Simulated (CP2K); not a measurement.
# C2H9NSSi (SMILES NCC([SiH3])S) at PM6

Aim: the vertical electron affinity of C2H9NSSi at PM6, from 2 runs. 

Program for the calculation: CP2K 2026.2.

6 further runs of the same task are left out: 4 that didn't finish, 2 set aside as unsound or not needed.

**1. The molecule**

The species is C2H9NSSi (14 atoms), meant as a singlet with charge 0. SMILES: `NCC([SiH3])S`. Geometry: a rough force-field guess. This is one conformer, not always the lowest.

Bond lengths: N1–C2 1.487 Å, C2–C3 1.531 Å, C3–Si4 1.888 Å, C3–S5 1.870 Å, N1–H6 1.009 Å, N1–H7 1.064 Å, C2–H8 1.050 Å, C2–H9 1.089 Å, C3–H10 1.047 Å, Si4–H11 1.445 Å, Si4–H12 1.471 Å, Si4–H13 1.586 Å, S5–H14 1.300 Å. Some angles: N1–C2–C3 113.3°, C2–C3–Si4 117.1°, C2–C3–S5 111.0°, Si4–C3–S5 105.0°, N1–C2–H8 108.6°, N1–C2–H9 107.7°, C3–C2–H8 109.7°, C3–C2–H9 110.4°, C2–N1–H6 108.6°, C2–N1–H7 106.1°.

**2. Energy and gradient at PM6**

mol.inp reads:

```
&GLOBAL
  PROJECT mol
  RUN_TYPE ENERGY_FORCE
  PRINT_LEVEL MEDIUM
&END GLOBAL

&FORCE_EVAL
  METHOD QUICKSTEP
  &DFT
    &QS
      METHOD PM6
      EPS_DEFAULT 1.0E-10
      &SE
        &COULOMB
          CUTOFF [angstrom] 50
          RC_RANGE [angstrom] 0
        &END COULOMB
        &EXCHANGE
          CUTOFF [angstrom] 50
          RC_RANGE [angstrom] 0
        &END EXCHANGE
      &END SE
    &END QS
    ! cluster boundary conditions
    &POISSON
      PERIODIC NONE
      POISSON_SOLVER ANALYTIC
    &END POISSON
    &SCF
      SCF_GUESS ATOMIC
      EPS_SCF 1.0E-06
      MAX_SCF 150
      ADDED_MOS 8
      &DIAGONALIZATION
        ALGORITHM STANDARD
      &END DIAGONALIZATION
      &MIXING
        METHOD DIRECT_P_MIXING
        ALPHA 0.4
      &END MIXING
    &END SCF
    &PRINT
      &MOMENTS
        PERIODIC F
        REFERENCE COM
        MAX_MOMENT 1
      &END MOMENTS
      &MO ON
        ENERGIES T
        OCCUPATION_NUMBERS T
        NDIGITS 6
        &EACH
          QS_SCF 0
        &END EACH
        ADD_LAST NUMERIC
      &END MO
      &HIRSHFELD OFF
      &END HIRSHFELD
    &END PRINT
  &END DFT
  &SUBSYS
    &CELL
      ABC 13.6 14.8 13.9
      PERIODIC NONE
    &END CELL
    &COORD
      N     -0.115900     1.341500     1.403200
      C     -0.878200     0.911600     0.200700
      C     -0.112800    -0.080900    -0.679300
      Si     0.306800    -1.757900     0.079000
      S      1.530600     0.631700    -1.217500
      H      0.743100     1.776100     1.100900
      H     -0.645000     2.171000     1.807800
      H     -1.783800     0.481600     0.513800
      H     -1.131800     1.805200    -0.366800
      H     -0.654100    -0.242100    -1.560500
      H      0.856600    -2.650400    -0.914900
      H      1.148900    -1.726800     1.284600
      H     -1.104700    -2.382800     0.443600
      H      1.827200    -0.307100    -2.065800
    &END COORD
    &TOPOLOGY
      &CENTER_COORDINATES
      &END CENTER_COORDINATES
    &END TOPOLOGY
  &END SUBSYS
  &PRINT
    &FORCES ON
    &END FORCES
  &END PRINT
&END FORCE_EVAL
```

Started as:

```sh
$ OMP_NUM_THREADS=1 cp2k.psmp -i mol.inp -o mol.out
```

The program printed:

```text
CP2K| version string:                                       CP2K version 2026.2
[...]
 GLOBAL| Method name                                                        CP2K
[...]
 GLOBAL| Run type                                                   ENERGY_FORCE
[...]
                             - Atoms:                                         14
[...]
                             - Spherical basis functions:                     39
[...]
 Number of electrons:                                                         32
[...]
     1 P_Mix/Diag. 0.40E+00    0.0     0.75040322       -21.1190089654 -2.11E+01
[...]
    23 DIIS/Diag.  0.11E-06    0.0     0.00000072       -29.1795744540 -1.08E-12
  *** SCF run converged in    23 steps ***
  Core-core repulsion energy [eV]:                           2370.16580120546450
  Core Hamiltonian energy [eV]:                             -1230.16698480000309
  Two-electron integral energy [eV]:                        -3868.03083528964817
  Electronic energy [eV]:                                   -3164.18240244482695
  Total energy [eV]:                                         -794.01660123936267
  Atomic reference energy [eV]:                               794.38345786361549
  Heat of formation [kcal/mol]:                                 8.45991540130912
[...]
 SE_DIPOLE| Moment [Debye]          1.25432198      -0.65140537       1.45565810
 SE_DIPOLE| Derivative [a.u.]       0.00000000       0.00000000       0.00000000
 ENERGY| Total FORCE_EVAL ( QS ) energy [hartree]            -29.179574454022536
 FORCES| Atomic forces [hartree/bohr]
 FORCES|   Atom     x               y               z               |f|
 FORCES|      1 -7.68995152E-03  2.34798660E-02  1.61729630E-02   2.95297172E-02
 FORCES|      2  2.94521626E-02  3.11179429E-03 -1.14941796E-02   3.17683697E-02
 FORCES|      3  3.06398730E-02  1.05060474E-02  2.02389865E-02   3.81941805E-02
 FORCES|      4 -3.85507633E-02 -1.03244167E-02  2.11668754E-02   4.51751209E-02
 FORCES|      5 -1.83648871E-02  1.54173108E-02  2.54854023E-02   3.49924032E-02
 FORCES|      6  1.09115714E-02 -2.06866731E-03  1.88708098E-03   1.12651165E-02
 FORCES|      7  8.44570169E-03 -1.81146735E-02 -9.23640100E-04   2.00081079E-02
 FORCES|      8 -3.05834400E-02 -1.52927316E-02  1.08470663E-02   3.58730162E-02
 FORCES|      9 -6.91995727E-03  9.51468760E-03 -1.61178451E-02   1.99549498E-02
 FORCES|     10 -2.36174936E-02 -5.49756058E-03 -3.22114440E-02   4.03185603E-02
 FORCES|     11  7.32736808E-03 -4.11562124E-03 -9.79761649E-03   1.29082125E-02
 FORCES|     12  3.01112593E-03  9.25559916E-04  1.25584664E-03   3.39126691E-03
 FORCES|     13  2.61269434E-02  1.06610220E-02 -5.13471314E-03   2.86816987E-02
[...]
```

It took 1.2 s on 1 thread of AMD EPYC 7R43 (Zen 3), shared host; peak memory 0.18 GiB.

**3. The doublet anion at the same level**

job.inp reads:

```
&FORCE_EVAL
  METHOD QUICKSTEP
  &DFT
    CHARGE -1
    MULTIPLICITY 2
    UKS T
    &QS
      METHOD PM6
      EPS_DEFAULT 1.0E-10
      &SE
        &COULOMB
          CUTOFF [angstrom] 50
          RC_RANGE [angstrom] 0
        &END COULOMB
        &EXCHANGE
          CUTOFF [angstrom] 50
          RC_RANGE [angstrom] 0
        &END EXCHANGE
      &END SE
    &END QS
    ! no periodic images
    &POISSON
      PERIODIC NONE
      POISSON_SOLVER ANALYTIC
    &END POISSON
    &SCF
      SCF_GUESS ATOMIC
      EPS_SCF 1.0E-06
      MAX_SCF 40
      &OT
        MINIMIZER CG
        PRECONDITIONER FULL_SINGLE_INVERSE
      &END OT
      &OUTER_SCF
        EPS_SCF 1.0E-06
        MAX_SCF 10
      &END OUTER_SCF
    &END SCF
    ! extra output
    &PRINT
      &MOMENTS
        PERIODIC F
        REFERENCE COM
        MAX_MOMENT 1
      &END MOMENTS
      &MO_CUBES
        NLUMO 3
        NHOMO -1
        WRITE_CUBE F
      &END MO_CUBES
      &HIRSHFELD OFF
      &END HIRSHFELD
    &END PRINT
  &END DFT
  ! structure
  &SUBSYS
    ! vacuum box
    &CELL
      ABC 13.6 14.8 13.9
      PERIODIC NONE
    &END CELL
    &COORD
      N     -0.115900     1.341500     1.403200
      C     -0.878200     0.911600     0.200700
      C     -0.112800    -0.080900    -0.679300
      Si     0.306800    -1.757900     0.079000
      S      1.530600     0.631700    -1.217500
      H      0.743100     1.776100     1.100900
      H     -0.645000     2.171000     1.807800
      H     -1.783800     0.481600     0.513800
      H     -1.131800     1.805200    -0.366800
      H     -0.654100    -0.242100    -1.560500
      H      0.856600    -2.650400    -0.914900
      H      1.148900    -1.726800     1.284600
      H     -1.104700    -2.382800     0.443600
      H      1.827200    -0.307100    -2.065800
    &END COORD
    &TOPOLOGY
      &CENTER_COORDINATES
      &END CENTER_COORDINATES
    &END TOPOLOGY
  &END SUBSYS
  ! extra output
  &PRINT
    &FORCES ON
    &END FORCES
  &END PRINT
&END FORCE_EVAL

&GLOBAL
  PROJECT_NAME job
  RUN_TYPE ENERGY_FORCE
  PRINT_LEVEL MEDIUM
&END GLOBAL
```

Started as:

```sh
$ OMP_NUM_THREADS=1 cp2k.psmp -i job.inp > job.out 2>&1
```

The program printed, cut to the lines that bear on the results:

```text
CP2K| version string:                                       CP2K version 2026.2
[...]
 GLOBAL| Method name                                                        CP2K
[...]
 GLOBAL| Run type                                                   ENERGY_FORCE
[...]
                             - Atoms:                                         14
[...]
                             - Spherical basis functions:                     39
[...]
 Number of electrons:                                                         17
[...]
     1 OT CG       0.80E-01    0.0     0.10708643       -22.0767790290 -2.21E+01
[...]
     1 OT CG       0.80E-01    0.0     0.00000081       -29.2159878620 -3.34E-10
  *** SCF run converged in     1 steps ***
  Core-core repulsion energy [eV]:                           2370.16580120546450
  Core Hamiltonian energy [eV]:                             -1264.36112988899822
  Two-electron integral energy [eV]:                        -3801.62426355402931
  Electronic energy [eV]:                                   -3165.17326166601288
  Total energy [eV]:                                         -795.00746046054837
  Atomic reference energy [eV]:                               794.38345786361549
  Heat of formation [kcal/mol]:                               -14.38984287390514
[...]
 SE_DIPOLE| Moment [Debye]          4.54527158       1.49437227      -1.17660248
 SE_DIPOLE| Derivative [a.u.]       0.00000000       0.00000000       0.00000000
 *** WARNING in qs_scf_post_se.F:140 :: Printing of MO cube files not ***
 *** implemented for Semi-Empirical method.                           ***
 ENERGY| Total FORCE_EVAL ( QS ) energy [hartree]            -29.215987862029493
[...]
```

It took 4.5 s on 1 thread of AMD EPYC 7R43 (Zen 3), shared host; peak memory 0.18 GiB.

**4. Outcome**

At PM6:

```
                                                   quantity           value
                             singlet C2H9NSSi: total energy    -29.17957 Eh
                            singlet C2H9NSSi: dipole moment          2.03 D
                              singlet C2H9NSSi: HOMO energy        -8.95 eV
                              singlet C2H9NSSi: LUMO energy         0.13 eV
                            singlet C2H9NSSi: HOMO–LUMO gap         9.08 eV
singlet C2H9NSSi: heat of formation at this unrelaxed shape    8.5 kcal/mol
                 singlet C2H9NSSi: largest force on an atom      2.323 eV/Å
                                doublet anion: total energy    -29.21599 Eh
   doublet anion: heat of formation at this unrelaxed shape  -14.4 kcal/mol
                    doublet anion: largest force on an atom      2.008 eV/Å
          vertical electron affinity (to the doublet anion)        0.991 eV
```

**Reading.** At fixed nuclei the extra electron is bound by 0.99 eV (95.6 kJ/mol). The largest force (singlet C2H9NSSi) is 2.32 eV/Å: the shape isn't a stationary point for this species at this level. A minimal valence basis can't be trusted even for the sign of an electron affinity.
